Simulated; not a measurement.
# Ca2TlB: from a guess to a relaxed structure, part 2 of 2

Aim: relax a trial structure of Ca2TlB and see where it ends.

DFT PBE, scalar-relativistic, plane waves, PAW. The steps go on from the part before.

## Step 4: Final relaxation

The end of the coarse run is made exact in the group found at a tolerance of 0.06 Å and reduced to its primitive cell.

Contents of input.yaml:

```yaml
crystal:
  lattice:
    - [3.813568874, 0.0, 0.0]
    - [-1.906784437, 3.302647524, 0.0]
    - [0.0, 0.0, 8.7977327522]
  atoms:
    - { symbol: Ca, position: [0.3333333333, 0.6666666667, 0.7102416888] }
    - { symbol: Ca, position: [0.6666666667, 0.3333333333, 0.3260367878] }
    - { symbol: Tl, position: [0.3333333333, 0.6666666667, 0.0586277636] }
    - { symbol: B, position: [0.6666666667, 0.3333333333, 0.9050937597] }
basis:
  ecutwfc: 420
kpoints:
  mp_grid: { grid: [12, 12, 6] }
hamiltonian:
  xc: pbe
scf:
  occupations: { method: gaussian, width: 0.1 }
output:
  forces: true
  stress: true
  eigenvalues: true
  write_density: true
  write_potential: true
  elf: true
  volumetric_format: npy
relax:
  adjacent_minimum: "off"
  f_tol: 0.01
  max_steps: 80
  cell: { stress_tol: 0.05 }
```

Started as:

```bash
$ dft run input.yaml --threads 1 --pin off --max-ram 2560MiB --backend cpu --events-out ev --progress --plain --runs-dir out
```

The log of the run:

```text
Warning: RAYON_NUM_THREADS=1 ignored (pool sized by the plan → 1); use --threads N
Engine: dft, x86_64-unknown-linux-gnu
Pseudopotentials: kind: paw
Pseudopotential: Ca, paw, valence charge 10, recommended cutoff 420 eV (normal), Ca.paw
Pseudopotential: Tl, paw, valence charge 13, recommended cutoff 420 eV (normal), Tl.paw
Pseudopotential: B, paw, valence charge 3, recommended cutoff 420 eV (normal), B.paw
Functional definition: PBE
  parameter kappa = 0.804
  parameter beta = 0.06672455060314922
  exchange = pbe_x(kappa = kappa, mu = beta*pi^2/3)
  correlation = pbe_c(beta = beta)
Crystal: 4 atoms, lattice volume = 110.806 Å³
Basis set: ecut = 420 eV, 2189 PW (Γ), exchange–correlation on 54×54×120 points (8 copies of the dense FFT grid, shifted against one another)
Bands: 22, of which v1, the nominal top of the filled ones, is band 18 counted from 1 (17 counted from 0)
Symmetry: 6 space group operations
Space group: P3m1 (ITA 156), of the structure as read, at distance tolerance 4.8e-5 Å
k-points: 100 of 864 (time reversal used)
Non-local potential: Ca, projectors of the file, l = 0: 3, l = 1: 2, l = 2: 2
Non-local potential: Tl, projectors of the file, l = 0: 2, l = 1: 2, l = 2: 2, l = 3: 1
Non-local potential: B, projectors of the file, l = 0: 2, l = 1: 2, l = 2: 1
PAW form: soft (Blöchl's): semilocal exchange-correlation on the pseudo side does not see the compensation charge
PAW one-centre angular grid: Ca, 110 points (default); XC on 64 Gauss nodes
PAW one-centre angular grid: Tl, 590 points (default); XC on 64 Gauss nodes
PAW one-centre angular grid: B, 110 points (default); XC on 64 Gauss nodes
Initial density: superposition of atomic densities (neutral atoms: chi_scale 0, normalization atom), corrected by the library's trained network
Initial wavefunctions: pseudopotential atomic-orbital guess
Functional: x = pbe(κ = 0.804, μ = 0.2195149727645171), c = pbe(β = 0.06672455060314922)
SCF iter   1: F=—  HF=-15232.041357 eV  |F-HF|=—  |Δ(HF+E_count)|=         —  Δρ=1.70e-3  dr2=9.37e-3  ethr=1.77e-3  ⟨swp⟩=8.5  Hψ=11999  notcnv=0
preconditioner: auto → Kerker (q_TF=auto, 2.262 Å⁻¹)  [metal: Δε(μ)=0.014 eV  Ē_g=8.362 eV  σ=0.100 eV  W_gap=0.08  n_scr=24 (ndim 8)  ℏωp=15.8 eV  f_vac=0.000  D(μ)=3.70/eV (n_scr^D=36)]
SCF iter   2: F=—  HF=-15232.042888 eV  |F-HF|=—  |Δ(HF+E_count)|=   1.53e-3  Δρ=1.07e-3  dr2=3.07e-3  ethr=2.60e-5  ⟨swp⟩=1.9  Hψ=3218  notcnv=0
SCF iter   3: F=—  HF=-15232.043041 eV  |F-HF|=—  |Δ(HF+E_count)|=   1.54e-4  Δρ=4.72e-4  dr2=1.16e-3  ethr=8.52e-6  ⟨swp⟩=2.0  Hψ=2631  notcnv=0
SCF iter   4: F=—  HF=-15232.042985 eV  |F-HF|=—  |Δ(HF+E_count)|=   5.66e-5  Δρ=1.93e-4  dr2=1.20e-4  ethr=3.22e-6  ⟨swp⟩=1.1  Hψ=2195  notcnv=0
SCF iter   5: F=—  HF=-15232.042981 eV  |F-HF|=—  |Δ(HF+E_count)|=   3.73e-6  Δρ=5.54e-5  dr2=8.09e-6  ethr=3.33e-7  ⟨swp⟩=2.0  Hψ=2484  notcnv=0
SCF iter   6: F=—  HF=-15232.043000 eV  |F-HF|=—  |Δ(HF+E_count)|=   1.92e-5  Δρ=1.36e-5  dr2=8.07e-7  ethr=2.25e-8  ⟨swp⟩=2.5  Hψ=2950  notcnv=0
SCF iter   7: F=-15232.043000 eV  HF=-15232.043000 eV  |F-HF|=1.26e-8  |Δ(HF+E_count)|=   5.02e-8  Δρ=3.08e-6  dr2=2.49e-8  ethr=2.78e-10  ⟨swp⟩=7.1  Hψ=14094  notcnv=0
SCF 1 converged in 7 iterations: F = -15232.043000 eV  dr2 = 2.49e-8
relax step   1: F+E_penalty+E_count = -15232.04300003 eV  Δ(F+E_penalty+E_count) = +0.000e0 eV  max|allowed force component| = 4.135e-2 eV/Å  Δτ_max = 0.0000 Å  P = +0.055 GPa  Ω = 110.806 Å³  (7 SCF iters, dr2 threshold 1.00e-7 eV, accepted)
Crystal: 4 atoms, lattice volume = 110.551 Å³
Basis set: ecut = 420 eV, 2201 PW (Γ), exchange–correlation on 54×54×120 points (8 copies of the dense FFT grid, shifted against one another)
Initial density: handed on by an earlier stage of this run
Initial wavefunctions: those handed on with the density
iter 1 solved again at ethr=1.19e-4 eV; its pass at ethr=3.10e-3 eV (dr2=4.27e-2 eV) is discarded
SCF iter   1: F=—  HF=-15232.051447 eV  |F-HF|=—  |Δ(HF+E_count)|=         —  Δρ=1.88e-3  dr2=4.28e-2  ethr=1.19e-4  ⟨swp⟩=1.1  Hψ=13322  notcnv=0
preconditioner: auto → Kerker (q_TF=auto, 2.263 Å⁻¹)  [metal: Δε(μ)=0.010 eV  Ē_g=8.279 eV  σ=0.100 eV  W_gap=0.06  n_scr=24 (ndim 8)  ℏωp=15.8 eV  f_vac=0.000  D(μ)=3.81/eV (n_scr^D=36)]
SCF iter   2: F=—  HF=-15232.048760 eV  |F-HF|=—  |Δ(HF+E_count)|=   2.69e-3  Δρ=7.12e-4  dr2=5.22e-3  ethr=1.19e-4  ⟨swp⟩=1.0  Hψ=2201  notcnv=0
SCF iter   3: F=—  HF=-15232.048212 eV  |F-HF|=—  |Δ(HF+E_count)|=   5.48e-4  Δρ=3.10e-4  dr2=1.32e-3  ethr=1.45e-5  ⟨swp⟩=1.3  Hψ=2229  notcnv=0
SCF iter   4: F=—  HF=-15232.048075 eV  |F-HF|=—  |Δ(HF+E_count)|=   1.37e-4  Δρ=1.45e-4  dr2=5.62e-5  ethr=3.66e-6  ⟨swp⟩=1.8  Hψ=2285  notcnv=0
SCF iter   5: F=—  HF=-15232.048088 eV  |F-HF|=—  |Δ(HF+E_count)|=   1.23e-5  Δρ=4.31e-5  dr2=3.91e-6  ethr=1.56e-7  ⟨swp⟩=2.0  Hψ=2720  notcnv=0
SCF iter   6: F=—  HF=-15232.048087 eV  |F-HF|=—  |Δ(HF+E_count)|=   1.83e-7  Δρ=2.35e-5  dr2=1.60e-6  ethr=1.11e-9  ⟨swp⟩=10.4  Hψ=16751  notcnv=0
SCF iter   7: F=-15232.048087 eV  HF=-15232.048087 eV  |F-HF|=1.64e-7  |Δ(HF+E_count)|=   1.68e-7  Δρ=7.79e-6  dr2=2.09e-7  ethr=1.11e-9  ⟨swp⟩=6.7  Hψ=13606  notcnv=0
SCF 2 converged in 7 iterations: F = -15232.048087 eV  dr2 = 2.09e-7
relax step   2: F+E_penalty+E_count = -15232.04808700 eV  Δ(F+E_penalty+E_count) = -5.087e-3 eV  max|allowed force component| = 6.059e-2 eV/Å  Δτ_max = 0.0077 Å  P = -0.022 GPa  Ω = 110.551 Å³  energy of the carried Pulay correction = +5.353e-5 eV  (7 SCF iters, dr2 threshold 4.00e-7 eV, accepted)
Crystal: 4 atoms, lattice volume = 109.991 Å³
Basis set: ecut = 420 eV, 2165 PW (Γ), exchange–correlation on 54×54×120 points (8 copies of the dense FFT grid, shifted against one another)
iter 1 solved again at ethr=1.99e-5 eV; its pass at ethr=3.10e-3 eV (dr2=7.17e-3 eV) is discarded
SCF iter   1: F=—  HF=-15232.050664 eV  |F-HF|=—  |Δ(HF+E_count)|=         —  Δρ=1.29e-3  dr2=7.44e-3  ethr=1.99e-5  ⟨swp⟩=1.4  Hψ=13860  notcnv=0
preconditioner: auto → Kerker (q_TF=auto, 2.265 Å⁻¹)  [metal: Δε(μ)=0.006 eV  Ē_g=8.290 eV  σ=0.100 eV  W_gap=0.04  n_scr=24 (ndim 8)  ℏωp=15.8 eV  f_vac=0.000  D(μ)=3.59/eV (n_scr^D=36)]
SCF iter   2: F=—  HF=-15232.049964 eV  |F-HF|=—  |Δ(HF+E_count)|=   7.00e-4  Δρ=7.57e-4  dr2=2.74e-3  ethr=1.99e-5  ⟨swp⟩=1.1  Hψ=2206  notcnv=0
SCF iter   3: F=—  HF=-15232.049505 eV  |F-HF|=—  |Δ(HF+E_count)|=   4.59e-4  Δρ=1.63e-4  dr2=1.75e-4  ethr=7.60e-6  ⟨swp⟩=2.0  Hψ=2509  notcnv=0
SCF iter   4: F=—  HF=-15232.049492 eV  |F-HF|=—  |Δ(HF+E_count)|=   1.27e-5  Δρ=7.36e-5  dr2=1.07e-5  ethr=4.86e-7  ⟨swp⟩=2.0  Hψ=2494  notcnv=0
SCF iter   5: F=—  HF=-15232.049492 eV  |F-HF|=—  |Δ(HF+E_count)|=   1.61e-7  Δρ=2.29e-5  dr2=1.17e-6  ethr=2.98e-8  ⟨swp⟩=2.0  Hψ=2719  notcnv=0
SCF iter   6: F=-15232.049492 eV  HF=-15232.049492 eV  |F-HF|=4.46e-8  |Δ(HF+E_count)|=   3.81e-8  Δρ=6.79e-6  dr2=1.30e-7  ethr=6.37e-10  ⟨swp⟩=9.8  Hψ=16030  notcnv=0
SCF 3 converged in 6 iterations: F = -15232.049492 eV  dr2 = 1.30e-7
relax step   3: F+E_penalty+E_count = -15232.04949216 eV  Δ(F+E_penalty+E_count) = -1.405e-3 eV  max|allowed force component| = 6.303e-2 eV/Å  Δτ_max = 0.0276 Å  P = +0.176 GPa  Ω = 109.991 Å³  energy of the carried Pulay correction = +1.713e-4 eV  (6 SCF iters, dr2 threshold 2.29e-7 eV, accepted)
Crystal: 4 atoms, lattice volume = 110.270 Å³
iter 1 solved again at ethr=2.10e-5 eV; its pass at ethr=3.10e-3 eV (dr2=7.56e-3 eV) is discarded
SCF iter   1: F=—  HF=-15232.050892 eV  |F-HF|=—  |Δ(HF+E_count)|=         —  Δρ=9.85e-4  dr2=8.05e-3  ethr=2.10e-5  ⟨swp⟩=2.1  Hψ=13158  notcnv=0
preconditioner: auto → Kerker (q_TF=auto, 2.264 Å⁻¹)  [metal: Δε(μ)=0.003 eV  Ē_g=8.305 eV  σ=0.100 eV  W_gap=0.02  n_scr=24 (ndim 8)  ℏωp=15.8 eV  f_vac=0.000  D(μ)=3.66/eV (n_scr^D=36)]
SCF iter   2: F=—  HF=-15232.050280 eV  |F-HF|=—  |Δ(HF+E_count)|=   6.13e-4  Δρ=3.75e-4  dr2=9.52e-4  ethr=2.10e-5  ⟨swp⟩=1.4  Hψ=2239  notcnv=0
SCF iter   3: F=—  HF=-15232.050138 eV  |F-HF|=—  |Δ(HF+E_count)|=   1.41e-4  Δρ=1.88e-4  dr2=3.10e-4  ethr=2.65e-6  ⟨swp⟩=1.7  Hψ=2313  notcnv=0
SCF iter   4: F=—  HF=-15232.050096 eV  |F-HF|=—  |Δ(HF+E_count)|=   4.28e-5  Δρ=8.96e-5  dr2=3.28e-5  ethr=8.62e-7  ⟨swp⟩=2.0  Hψ=2535  notcnv=0
SCF iter   5: F=—  HF=-15232.050099 eV  |F-HF|=—  |Δ(HF+E_count)|=   3.58e-6  Δρ=2.38e-5  dr2=1.58e-6  ethr=9.11e-8  ⟨swp⟩=2.0  Hψ=2687  notcnv=0
SCF iter   6: F=-15232.050099 eV  HF=-15232.050099 eV  |F-HF|=1.54e-7  |Δ(HF+E_count)|=   3.00e-7  Δρ=1.14e-5  dr2=2.38e-7  ethr=6.90e-10  ⟨swp⟩=9.7  Hψ=16387  notcnv=0
SCF 4 converged in 6 iterations: F = -15232.050099 eV  dr2 = 2.38e-7
relax step   4: F+E_penalty+E_count = -15232.05009882 eV  Δ(F+E_penalty+E_count) = -6.067e-4 eV  max|allowed force component| = 1.038e-2 eV/Å  Δτ_max = 0.0133 Å  P = -0.007 GPa  Ω = 110.270 Å³  energy of the carried Pulay correction = +1.125e-4 eV  (6 SCF iters, dr2 threshold 2.48e-7 eV, accepted)
Crystal: 4 atoms, lattice volume = 110.320 Å³
iter 1 solved again at ethr=2.62e-6 eV; its pass at ethr=3.10e-3 eV (dr2=9.42e-4 eV) is discarded
SCF iter   1: F=—  HF=-15232.050200 eV  |F-HF|=—  |Δ(HF+E_count)|=         —  Δρ=3.14e-4  dr2=9.73e-4  ethr=2.62e-6  ⟨swp⟩=2.0  Hψ=11708  notcnv=0
preconditioner: auto → Kerker (q_TF=auto, 2.264 Å⁻¹)  [metal: Δε(μ)=0.007 eV  Ē_g=8.316 eV  σ=0.100 eV  W_gap=0.04  n_scr=24 (ndim 8)  ℏωp=15.8 eV  f_vac=0.000  D(μ)=3.57/eV (n_scr^D=36)]
SCF iter   2: F=—  HF=-15232.050136 eV  |F-HF|=—  |Δ(HF+E_count)|=   6.42e-5  Δρ=1.23e-4  dr2=1.69e-4  ethr=2.62e-6  ⟨swp⟩=1.0  Hψ=2200  notcnv=0
SCF iter   3: F=—  HF=-15232.050120 eV  |F-HF|=—  |Δ(HF+E_count)|=   1.57e-5  Δρ=4.87e-5  dr2=2.91e-5  ethr=4.70e-7  ⟨swp⟩=1.0  Hψ=2200  notcnv=0
SCF iter   4: F=—  HF=-15232.050127 eV  |F-HF|=—  |Δ(HF+E_count)|=   6.16e-6  Δρ=1.03e-5  dr2=3.55e-7  ethr=8.09e-8  ⟨swp⟩=2.0  Hψ=2450  notcnv=0
SCF iter   5: F=—  HF=-15232.050128 eV  |F-HF|=—  |Δ(HF+E_count)|=   1.01e-6  Δρ=2.79e-6  dr2=1.85e-8  ethr=9.87e-10  ⟨swp⟩=2.0  Hψ=2606  notcnv=0
SCF iter   6: F=-15232.050128 eV  HF=-15232.050128 eV  |F-HF|=9.46e-11  |Δ(HF+E_count)|=   2.09e-9  Δρ=8.54e-7  dr2=1.19e-9  ethr=1.87e-11  ⟨swp⟩=7.2  Hψ=11971  notcnv=0
SCF 5 converged in 6 iterations: F = -15232.050128 eV  dr2 = 1.19e-9
relax step   5: F+E_penalty+E_count = -15232.05012756 eV  Δ(F+E_penalty+E_count) = -2.874e-5 eV  max|allowed force component| = 1.348e-3 eV/Å  Δτ_max = 0.0034 Å  P = +0.002 GPa  Ω = 110.320 Å³  energy of the carried Pulay correction = +1.021e-4 eV  (6 SCF iters, dr2 threshold 6.74e-9 eV, accepted)
Initial wavefunctions: pseudopotential atomic-orbital guess (no wavefunctions were taken with the density)
iter 1 solved again at ethr=1.28e-6 eV; its pass at ethr=3.10e-3 eV (dr2=4.63e-4 eV) is discarded
SCF iter   1: F=—  HF=-15232.050062 eV  |F-HF|=—  |Δ(HF+E_count)|=         —  Δρ=2.41e-5  dr2=8.00e-8  ethr=1.28e-6  ⟨swp⟩=3.0  Hψ=16975  notcnv=0
eigensolver tolerance schedule: the retry pair's looser diagonalisation over-reported the residual by 5779.87 of it (diagonalisation noise at an unbounded share of the residual, at the tolerance the schedule requests for it); recorded, not acted on — ethr = c·dr2/N_el stays at c = 1.0e-1
preconditioner: auto → Kerker (q_TF=auto, 2.264 Å⁻¹)  [metal: Δε(μ)=0.005 eV  Ē_g=8.310 eV  σ=0.100 eV  W_gap=0.03  n_scr=24 (ndim 8)  ℏωp=15.8 eV  f_vac=0.000  D(μ)=3.59/eV (n_scr^D=36)]
SCF iter   2: F=—  HF=-15232.050072 eV  |F-HF|=—  |Δ(HF+E_count)|=   1.01e-5  Δρ=1.28e-5  dr2=2.30e-8  ethr=2.22e-10  ⟨swp⟩=3.0  Hψ=4643  notcnv=0
SCF iter   3: F=—  HF=-15232.050072 eV  |F-HF|=—  |Δ(HF+E_count)|=   2.17e-7  Δρ=1.10e-6  dr2=1.57e-9  ethr=6.38e-11  ⟨swp⟩=2.0  Hψ=3197  notcnv=0
SCF iter   4: F=—  HF=-15232.050072 eV  |F-HF|=—  |Δ(HF+E_count)|=  1.22e-10  Δρ=4.17e-7  dr2=1.42e-10  ethr=4.37e-12  ⟨swp⟩=2.1  Hψ=2740  notcnv=0
SCF iter   5: F=-15232.050072 eV  HF=-15232.050072 eV  |F-HF|=3.64e-12  |Δ(HF+E_count)|=  4.91e-11  Δρ=1.23e-7  dr2=2.00e-11  ethr=1.00e-12  ⟨swp⟩=6.4  Hψ=10630  notcnv=0
SCF 6 converged in 5 iterations: F = -15232.050072 eV  dr2 = 2.00e-11
relax step   6: F+E_penalty+E_count = -15232.05007218 eV  Δ(F+E_penalty+E_count) = +5.538e-5 eV  max|allowed force component| = 1.344e-3 eV/Å  Δτ_max = 0.0000 Å  P = +0.001 GPa  Ω = 110.320 Å³  stress off target by 4.81e-3 GPa  SCF on the basis re-selected at this cell (its energy is not comparable with the rows above)  (5 SCF iters)
basis re-selected at this cell: Δ(F+E_penalty+E_count) = +5.538e-5 eV, ΔP = -0.001 GPa vs the last step (what re-selecting the basis moved, of the pressure what is left beyond the Pulay correction that the steps carried, after the strain that the cell walked since its last selection, with what the two solves' SCF thresholds leave and, on support functions, any second-order correction that the steps lacked; it is no measure of the basis error at this ecutwfc). This SCF's stress stands 4.81e-3 GPa from its target on what of the cell is left free (relax.cell.stress_tol is 5.00e-2 GPa) and its largest allowed force component is 1.34e-3 eV/Å (relax.f_tol is 1.00e-2 eV/Å): within both
SCF converged after 5 iterations
Free energy (F): -15232.050072 eV
Harris-Foulkes:  -15232.050072 eV  (|F-HF|=3.64e-12)
Internal energy: -15232.032105 eV  (E = F + TS)
E sigma→0 (E₀):  -15232.041089 eV
Entropy (-TS):   -0.017967 eV (-4.492 meV/atom)
Fermi energy:    6.915180 eV
--- Per-component energies (eV) ---
  E_band       = -325.383836
  E_kinetic    = 929.861729
  E_local      = -2884.491383  (includes V_loc(G=0)·N_el)
  E_nonlocal   = 457.389995
  E_hartree    = 1048.331230
  E_xc         = -533.102321
  E_vxc        = -517.443435  (∫ρ·V_xc dr)
  E_paw        = -11961.108825  (= ΣΔE_a)
  E_vpaw       = -407.363246  (= ΣTr[D̂ρ^β])
  E_aug_tail   = 0.000020  (compensation charges beyond the density's cutoff)
  E_ewald      = -2288.912550
  E_smearing   = -0.017967  (= −TS)
  E_closure    = 0.000000  (closes the sum)
  Σ components = -15232.050072   (vs F -15232.050072, Δ=0.00e0)
--- Forces (eV/Å), atoms counted from 1 ---
  atom   1  Ca     0.00000000    -0.00000000     0.00050512
  atom   2  Ca    -0.00000000    -0.00000000    -0.00033616
  atom   3  Tl     0.00000000     0.00000000     0.00117590
  atom   4  B      0.00000000     0.00000000    -0.00134432
  max |Σ_I F_I| component: 5.42e-7 eV/Å
--- Stress (GPa, compression-positive) ---
       -0.000581       0.000000       0.000000
        0.000000      -0.000581       0.000000
        0.000000       0.000000       0.004812
  P = ⅓ Tr σ = 0.0012 GPa (0.012 kbar)
--- Band table (eV; the first three rows and the last of 100) ---
  k-point 0: bands = ["-34.7704", "-34.0612", "-15.7705", "-15.7098", "-15.7098", "-15.1025", "-15.0104", "-15.0104", "-4.3005", "-4.2428", "-4.2428", "-4.1192", "-4.1192", "-2.1786", "2.2518", "3.8709", "7.2536", "7.4764", "8.2730", "8.2730", "9.5127", "9.5127"]
  k-point 1: bands = ["-34.7704", "-34.0612", "-15.7704", "-15.7098", "-15.7098", "-15.1026", "-15.0104", "-15.0104", "-4.3004", "-4.2427", "-4.2427", "-4.1191", "-4.1191", "-2.1752", "2.1737", "4.0648", "6.6345", "8.0260", "8.2672", "8.2672", "9.5228", "9.5228"]
  k-point 2: bands = ["-34.7704", "-34.0612", "-15.7703", "-15.7098", "-15.7098", "-15.1028", "-15.0104", "-15.0104", "-4.3002", "-4.2427", "-4.2427", "-4.1191", "-4.1191", "-2.1684", "2.0436", "4.5362", "5.9128", "8.2557", "8.2557", "8.5072", "9.5419", "9.5419"]
  k-point 99: bands = ["-34.7536", "-34.0439", "-15.8203", "-15.8178", "-15.7426", "-15.1281", "-15.1213", "-15.0720", "-4.3829", "-4.2642", "-4.1413", "-4.1138", "-4.0895", "1.4283", "1.8545", "4.8226", "5.9383", "6.0688", "7.3010", "8.0116", "8.0549", "8.3321"]
--- Relaxed structure (5 steps of the walk, 5 accepted, 1 SCFs on fresh bases) ---
  F+E_penalty+E_count = -15232.05007218 eV   max|allowed force component| = 1.344e-3 eV/Å   (the final SCF, on the basis selected at the relaxed cell)
  cell:  # Å, volume = 110.3197 Å³
    - [3.7732595895051326, 1.6310950696930553e-33, 1.605609209229101e-33]
    - [-1.8866297947525663, 3.267738659584688, -8.548402014413812e-35]
    - [3.704068601855092e-33, 1.9108290406395313e-33, 8.947240453036168]
  atoms:
    - { symbol: Ca, position: [0.3333333333333333, 0.6666666666666666, 0.7102671010425721] }
    - { symbol: Ca, position: [0.6666666666666666, 0.33333333333333326, 0.32885030240802976] }
    - { symbol: Tl, position: [0.3333333333333333, 0.6666666666666666, 0.05877955037813378] }
    - { symbol: B, position: [0.6666666666666666, 0.33333333333333326, 0.9021030460712646] }
```

Run time: 4.8 min. Hardware: 1 thread of AMD EPYC (Zen 3), shared host; peak memory 0.52 GiB.

Relaxation path:

```
step  energy from step 1 (eV/cell)  largest force component (eV/Å)  pressure (GPa)  volume (Å³)
   1                        0.0000                          0.0414            0.06       110.81
   2                       -0.0051                          0.0606           -0.02       110.55
   3                       -0.0065                          0.0630            0.18       109.99
   4                       -0.0071                          0.0104           -0.01       110.27
   5                       -0.0071                          0.0013            0.00       110.32
   6                       -0.0071                          0.0013            0.00       110.32
```

Step 1 is the start. Step 6 repeats the geometry before it on a plane-wave basis chosen anew for that cell, so its energy need not be comparable with the rows above.

|  | before | after | change |
| --- | --- | --- | --- |
| a (Å) | 3.814 | 3.773 | -1.1 % |
| b (Å) | 3.814 | 3.773 | -1.1 % |
| c (Å) | 8.798 | 8.947 | +1.7 % |
| volume (Å³/atom) | 27.70 | 27.58 | -0.4 % |
| shortest distance (Å) | 2.583 | 2.591 | +0.3 % |
| space group (0.01 Å) | P3m1 | P3m1 | same |

The run keeps the 6 symmetry operations of the start, so it could not have lowered the symmetry.

Density in a lattice plane of the grid's cell (edges 3.77 and 8.95 Å, at 0.333 of the third edge), which holds Ca and B.

Values in e/Å³, 12 rows by 6 columns:
```
0.17 0.11 0.18 0.49 0.37 0.49
0.12 0.07 0.13 0.38 0.63 0.37
0.10 0.16 0.11 0.13 0.17 0.13
0.08 0.16 0.09 0.06 0.06 0.06
0.05 0.05 0.05 0.05 0.05 0.05
0.05 0.05 0.05 0.05 0.05 0.05
0.06 0.05 0.06 0.38 1.19 0.37
0.10 0.06 0.12 2.50 6.73 2.42
0.08 0.08 0.09 0.53 1.72 0.52
0.12 0.17 0.13 0.08 0.07 0.08
0.24 0.45 0.26 0.12 0.10 0.11
0.22 0.30 0.23 0.26 0.33 0.25
```
Columns run along the first of these edges and rows up along the second, over one cell in 6 and 12 even steps from the bottom left corner. Atoms in the plane (fractional): Ca at (0.67, 0.33), B at (0.67, 0.90).

ELF in the same plane.

Values, 12 rows by 6 columns:
```
0.47 0.23 0.47 0.62 0.04 0.64
0.38 0.08 0.39 0.84 0.83 0.85
0.06 0.14 0.08 0.60 0.86 0.62
0.05 0.17 0.07 0.22 0.49 0.22
0.19 0.11 0.19 0.40 0.48 0.41
0.50 0.62 0.50 0.18 0.09 0.18
0.08 0.45 0.09 0.39 0.75 0.38
0.06 0.23 0.09 0.83 0.76 0.84
0.10 0.44 0.11 0.47 0.81 0.46
0.36 0.43 0.35 0.11 0.05 0.10
0.30 0.36 0.30 0.24 0.29 0.24
0.27 0.28 0.28 0.58 0.74 0.58
```
Columns run along the first of these edges and rows up along the second, over one cell in 6 and 12 even steps from the bottom left corner. Atoms in the plane (fractional): Ca at (0.67, 0.33), B at (0.67, 0.90).

Both are smooth fields of the valence electrons: close to the nuclei they are not physical.

Maxima of ELF outside the ion cores: 0.93 beside B, off the lines to its neighbours, 0.9 Å from B; 0.77 between the atoms, 2.6 Å from Ca; 0.76 in the shell around B, 0.8 Å from B.

## Step 5: What came out

What follows sums up all 2 parts. Changes of volume or cell count from the first structure of part 1.

| quantity | value |
| --- | --- |
| symmetry at the end (tolerance 0.05 Å) | space group P3m1 (No. 156) |
| conventional cell | a = 3.773 Å, b = 3.773 Å, c = 8.947 Å, α = 90.00°, β = 90.00°, γ = 120.00° |
| volume | 27.58 Å³/atom |
| energy over the elements | +0.44 eV/atom |
| gap on the mesh | none (metal) |

**Reading.** The space group P3m1 (No. 156) is kept, and the volume per atom shrinks by 7.9 % from the first guess. The formation energy is positive, so the separate elements lie lower. No finished test with a distortion of lower symmetry is shown, so the end may be a saddle point. The runs treat Tl without spin-orbit coupling.
